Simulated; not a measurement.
Crystal: RaF2.

```
Ra F
1.0
     0.00000    3.18400    3.18400
     3.18400    0.00000    3.18400
     3.18400    3.18400    0.00000
Ra F
1 2
Direct
  0.00000 0.00000 0.00000
  0.75000 0.75000 0.75000
  0.25000 0.25000 0.25000
```

Base run:

```yaml
Program: an electronic-structure code
Functional: PBE
Potentials_or_basis: built-in PAW earlier set
Cutoff: "540 eV (not typed: the program's choice for these potentials)"
k_mesh: 7 × 7 × 7
Occupations: gaussian, width 0.1 eV
Spin: no spin polarisation
```

Its results: band gap on the k mesh 6.09 eV, indirect (least direct gap 6.23 eV); pressure 1.9 GPa.

**Question.** The run is repeated on the same cell with these changes: functional from PBE to PBEsol; occupations from gaussian, width 0.1 eV to gaussian, width 0.02 eV. What comes out?

**Answer.** Band gap on the k mesh 5.96 eV, indirect (least direct gap 6.11 eV); pressure -1.0 GPa.

Caveats: odd divisions of the mesh miss points on the zone boundary, where band edges often lie, so the gap on the mesh can be too wide; spin-orbit coupling is left out, which moves the levels of the heavy elements; the PAW data sets come from PBE, with cores solved anew for the run's functional, which leaves a small shift of forces and pressure (some runs).

A k mesh can miss the band edges.

Wall time of the runs with 3 atoms in the input: PBE single point, 2.1 s; PBEsol single point, 2.2 s. They ran on 2 threads of Arm Neoverse V1. Launch command: `dft run input.yaml --threads 2 --pin off --max-ram 5632MiB --backend cpu --events-out ev --progress --plain --runs-dir out`. The times give a sense of scale, and aren't a controlled comparison. The hosts were shared, and the program was a development build.
